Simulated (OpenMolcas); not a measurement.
# Re²⁺ among point charges: CASSCF and CASPT2 levels and susceptibility

Aim: the splitting of the states of Re²⁺ in the field of 3 point charges, its lowest levels with spin-orbit coupling and its magnetic susceptibility.

Method: state-averaged CASSCF and CASPT2, spin-orbit coupling by RASSI with atomic mean-field integrals. Code: OpenMolcas 26.06.

### 1 The atom as given

* Species: Re²⁺ (rhenium, Z = 75, 73 electrons)
* Basis: ANO-RCC-VDZP [7s6p4d2f1g], 68 functions
* Scalar Hamiltonian: DKH2, point nucleus
* Inactive shells: 1s 2s 2p 3s 3p 3d 4s 4p 4d 4f 5s 5p
* Active space: 5 electrons in 5 orbitals (5d)
* Some configurations of this space: 5d⁵
* Orbitals: optimised for each spin and parity, averaged over all roots

The outer shells:

5d5
```
5d [↑ ][↑ ][↑ ][↑ ][↑ ]
```

The ion sits among 3 point charges of -3 e arranged as a planar triangle (D3h), 2 Å from the ion.

Each step is its own input file, run in one work folder so that later steps find the files of earlier ones. Labels, J, g values, rates, χT and fits are worked out afterwards by a script from the matrices that RASSI stores.

### 2 One- and two-electron integrals

Contents of a.inp:

```
&GATEWAY
Coord
1

Re 0.0 0.0 0.0
Basis=ANO-RCC-VDZP
Group=NoSym
NoMove
AngMom=0.0 0.0 0.0
AMFI
XField
3 Angstrom 0
2.000000 0.000000 0.000000 -3.000000
-1.000000 1.732051 0.000000 -3.000000
-1.000000 -1.732051 0.000000 -3.000000
&SEWARD
```

Log:

```text
Basis set label: RE.ANO-RCC...7S6P4D2F1G.

      Electronic valence basis set:
      ------------------
      Associated Effective Charge  75.000000 au
      Associated Actual Charge     75.000000 au
      Nuclear Model: Point charge

      Shell  nPrim  nBasis  Cartesian Spherical Contaminant
         s      24       7        X
         p      21       6        X
         d      15       4                 X
         f      11       2                 X
         g       4       1                 X
                  Relativistic Douglas-Kroll-Hess integrals:
                    - DKH order of Hamiltonian: 2
                    - DKH order of Properties : 0
                  Atomic mean-field integrals
```

### 3 Reference wave functions, sextets, 1 root

Contents of a.inp:

```
&RASSCF
FileOrb=start.orb
Symmetry=1
Spin=6
nActEl=5 0 0
Inactive=34
Ras2=5
CIRoot=1 1 1
SDav=1
CIMx=300
Iter=120 100
PrWF=0.3
OrbListing=Nothing
MaxOrb=0
>>> COPY $Project.JobIph JOB001
```

start.orb holds the contracted functions of the basis, ordered by shell, or the orbitals of the step before.

Log, shortened:

```text
[...]
      Number of active orbitals                  5
[...]
      Spin quantum number                      2.5
[...]
      Active orbitals                            5
[...]
      Number of CSFs                             1
      Number of root(s) required                 1
[...]
      Convergence after 14 iterations
[...]
      Natural orbitals and occupation numbers for root  1
      sym 1:   1.000000   1.000000   1.000000   1.000000   1.000000
::    RASSCF root number  1 Total energy: -16680.83302429
```

### 4 CASSCF: quartets, 24 roots

Contents of a.inp:

```
&RASSCF
FileOrb=start.orb
Symmetry=1
Spin=4
nActEl=5 0 0
Inactive=34
Ras2=5
CIRoot=24 24 1
SDav=24
CIMx=300
Iter=120 100
PrWF=0.3
OrbListing=Nothing
MaxOrb=0
>>> COPY $Project.JobIph JOB002
```

Log, shortened:

```text
[...]
      Number of active orbitals                  5
[...]
      Spin quantum number                      1.5
[...]
      Active orbitals                            5
[...]
      Number of CSFs                            24
      Number of root(s) required                24
[...]
      Convergence after 10 iterations
[...]
      Natural orbitals and occupation numbers for root  1
      sym 1:   1.000000   1.000000   1.993798   1.000000   0.006202
      Natural orbitals and occupation numbers for root  2
      sym 1:   0.006229   1.000000   1.993825   1.000000   0.999945
      Natural orbitals and occupation numbers for root  3
      sym 1:   0.878613   1.121387   1.747616   0.373850   0.878534
::    RASSCF root number  1 Total energy: -16680.92155462
::    RASSCF root number  2 Total energy: -16680.92155462
::    RASSCF root number  3 Total energy: -16680.84229462
[...]
::    RASSCF root number 21 Total energy: -16680.57347191
::    RASSCF root number 22 Total energy: -16680.57347190
::    RASSCF root number 23 Total energy: -16680.45336574
::    RASSCF root number 24 Total energy: -16680.45336573
```

### 5 CASSCF: doublets, 75 roots

Contents of a.inp:

```
&RASSCF
FileOrb=start.orb
Symmetry=1
Spin=2
nActEl=5 0 0
Inactive=34
Ras2=5
CIRoot=75 75 1
SDav=75
CIMx=300
Iter=120 100
PrWF=0.3
OrbListing=Nothing
MaxOrb=0
>>> COPY $Project.JobIph JOB003
```

Log, shortened:

```text
[...]
      Number of active orbitals                  5
[...]
      Spin quantum number                      0.5
[...]
      Active orbitals                            5
[...]
      Number of CSFs                            75
      Number of root(s) required                75
[...]
      Convergence after  9 iterations
[...]
      Natural orbitals and occupation numbers for root  1
      sym 1:   0.049234   0.991782   1.986510   1.917204   0.055270
      Natural orbitals and occupation numbers for root  2
      sym 1:   0.057734   0.991782   1.986499   1.917204   0.046781
      Natural orbitals and occupation numbers for root  3
      sym 1:   0.438490   0.577842   1.986105   1.046260   0.951303
::    RASSCF root number  1 Total energy: -16680.90642244
::    RASSCF root number  2 Total energy: -16680.90642244
::    RASSCF root number  3 Total energy: -16680.86454109
[...]
::    RASSCF root number 27 Total energy: -16680.72750563
::    RASSCF root number 28 Total energy: -16680.70870706
::    RASSCF root number 29 Total energy: -16680.70870706
::    RASSCF root number 30 Total energy: -16680.70096144
```

### 6 State interaction with spin-orbit coupling

Contents of a.inp:

```
&RASSI
NrOfJobIphs=3 1 24 75
1
1 2 3 4 5 6 7 8 9 10 11 12 13 14 15 16 17 18 19 20 21 22 23 24
1 2 3 4 5 6 7 8 9 10 11 12 13 14 15 16 17 18 19 20 21 22 23 24 25 26 27
28 29 30 31 32 33 34 35 36 37 38 39 40 41 42 43 44 45 46 47 48 49 50 51
52 53 54 55 56 57 58 59 60 61 62 63 64 65 66 67 68 69 70 71 72 73 74 75
IphNames
JOB001
JOB002
JOB003
EJob
SpinOrbit
DIPRint=1.0
SOCoupling=1000.0
Subsets=2
Property=9
'ANGMOM' 1 'ANGMOM' 2 'ANGMOM' 3 'MLTPL  1' 1 'MLTPL  1' 2 'MLTPL  1' 3
'AMFI' 1 'AMFI' 2 'AMFI' 3
SOProperty=3
'ANGMOM' 1 'ANGMOM' 2 'ANGMOM' 3
```

Log, shortened:

```text
SPIN-FREE ENERGIES:
  (Shifted by EMIN (a.u.) =     -16680.9215546190)
 SF State       Relative EMIN(au)   Rel lowest level(eV)    D:o, cm**(-1)      L_eff
     2             0.0000000000        0.0000000000              0.0000         2.5
     3             0.0000000019        0.0000000513              0.0004         2.5
    26             0.0151321799        0.4117675929           3321.1296         3.0
    27             0.0151321809        0.4117676192           3321.1298         3.0
    28             0.0570135303        1.5514171932          12513.0235         4.0
    29             0.0570135303        1.5514171932          12513.0235         4.0
    30             0.0616971004        1.6788636297          13540.9484         3.3
    31             0.0616971028        1.6788636941          13540.9489         3.3
    32             0.0623157194        1.6956971099          13676.7195         2.1
    33             0.0736099838        2.0030297016          16155.5241         2.8
[...]
Eigenvalues of complex Hamiltonian:
   -----------------------------------
  (Shifted by EMIN (a.u.) =     -16680.9215546190)
 SO State       Relative EMIN(au)   Rel lowest level(eV)    D:o, cm**(-1)     J-value
     1            -0.0179672523        0.0000000000              0.0000         2.2
     2            -0.0179672523        0.0000000000              0.0000         2.2
     3            -0.0120733724        0.1603806424           1293.5571         2.6
     4            -0.0120733724        0.1603806424           1293.5571         2.6
     5            -0.0003256512        0.4800524219           3871.8839         2.6
     6            -0.0003256512        0.4800524219           3871.8839         2.6
     7             0.0097123564        0.7532005232           6074.9719         2.3
     8             0.0097123564        0.7532005232           6074.9719         2.3
     9             0.0106694257        0.7792437072           6285.0244         2.8
    10             0.0106694257        0.7792437072           6285.0244         2.8
    11             0.0196693992        1.0241454600           8260.2902         2.7
[...]
```

Time for these steps: 44 s (1 thread, shared host).

States without spin-orbit coupling:

```
  state  degeneracy  E (cm-1)  free-ion L (%)
     4E           2         0          D (76)
     2E           2      3321          F (43)
     2E           2     12513          F (48)
doublet           2     13541          D (41)
doublet           1     13677          D (49)
doublet           1     16156          F (50)
     4E           2     17396          P (42)
    6A1           1     19430         S (100)
doublet           1     20817          F (42)
quartet           1     21478          G (64)
    4A1           1     22610          G (63)
doublet           2     22795          F (37)
quartet           2     24540          D (58)
    2A2           1     26933          F (99)
    2A1           1     27197         F (100)
doublet           2     29086          H (55)
doublet           2     29483          D (80)
     2E           2     32336          F (56)
doublet           1     33699          H (39)
doublet           1     33923          G (48)
quartet           1     34148          D (86)
doublet           1     34763          F (40)
doublet           1     35243          H (61)
doublet           2     37811          F (41)
```

With spin-orbit coupling:

| E (cm-1) | Degeneracy | 2S+1 | g |
| --- | --- | --- | --- |
| 0.0 | 2 | 4 | 0.12 0.12 2.21 |
| 1294 | 2 | 4 | 0.00 0.00 1.86 |
| 3872 | 2 | 4 | 0.01 0.01 5.48 |
| 6075 | 2 | 4 | 0.01 0.01 9.44 |
| 6285 | 2 | 2 | 0.00 0.00 3.58 |
| 8260 | 2 | 2 | 0.06 0.54 0.54 |
| 13726 | 2 | 2 | 0.10 0.10 5.24 |
| 14527 | 2 | 2 | 2.10 2.21 2.21 |
| 16492 | 2 | 2 | 0.00 0.00 1.88 |
| 16543 | 2 | 2 | 0.09 0.09 5.59 |
| 17894 | 2 | 4 | 2.13 2.13 2.71 |
| 18086 | 2 | 2 | 0.00 0.00 9.03 |
| 19908 | 2 | 4 | 0.87 0.89 0.89 |
| 19975 | 2 | 4 | 0.00 0.00 4.02 |
| 20470 | 2 | 6 | 0.01 0.01 8.45 |
| 21770 | 2 | 2 | 0.35 0.35 2.36 |
| 22534 | 2 | 2 | 2.21 2.21 2.36 |
| 23252 | 2 | 4 | 0.00 0.00 0.84 |
| 23935 | 2 | 6 | 1.88 3.76 3.76 |
| 24171 | 2 | 4 | 1.32 2.84 2.84 |
| 24238 | 2 | 4 | 0.00 0.00 4.04 |
| 25069 | 2 | 4 | 0.15 0.15 4.48 |
| 25417 | 2 | 4 | 1.20 2.57 2.57 |
| 26383 | 2 | 2 | 0.00 0.00 0.86 |

The table of states holds 24 of 67 computed; the rest, higher up, is left out. Labels of spin-orbit levels are those of the rotation subgroup (D3 for D3h). Principal g values are given for doublets only; a zero marks a field direction without first-order Zeeman splitting.

Powder χT (cm³ K/mol): 0.16 at 2 K, 0.16 at 5 K, 0.16 at 10 K, 0.17 at 20 K, 0.19 at 50 K, 0.23 at 100 K, 0.27 at 150 K, 0.30 at 200 K, 0.34 at 250 K, 0.38 at 300 K.

Orbitals of the lowest block (energies include the constant potential of the surroundings):

```
shell     space  energy (hartree)  mean occupation  ⟨r²⟩ (bohr²)
   1s  inactive        -2641.3644            2.000      0.000416
   2s  inactive         -462.2678            2.000       0.00679
   2p  inactive         -404.9159            6.000       0.00563
   3s  inactive         -108.1735            2.000        0.0443
   3p  inactive          -90.8463            6.000        0.0450
   3d  inactive          -70.3425           10.000        0.0377
   4s  inactive          -22.5715            2.000         0.220
   4p  inactive          -16.7533            6.000         0.248
   4d  inactive           -9.1439           10.000         0.290
   4f  inactive           -0.6720           14.000         0.408
   5s  inactive           -2.1331            2.000          1.24
   5p  inactive           -0.5354            6.000          1.63
   5d      RAS2                              5.000          5.24
```

[end of part 1 of 2]

Run times: of two timed runs behind this, the shorter took 44 s of wall time and the longer 52 s, on one thread (processor not recorded).
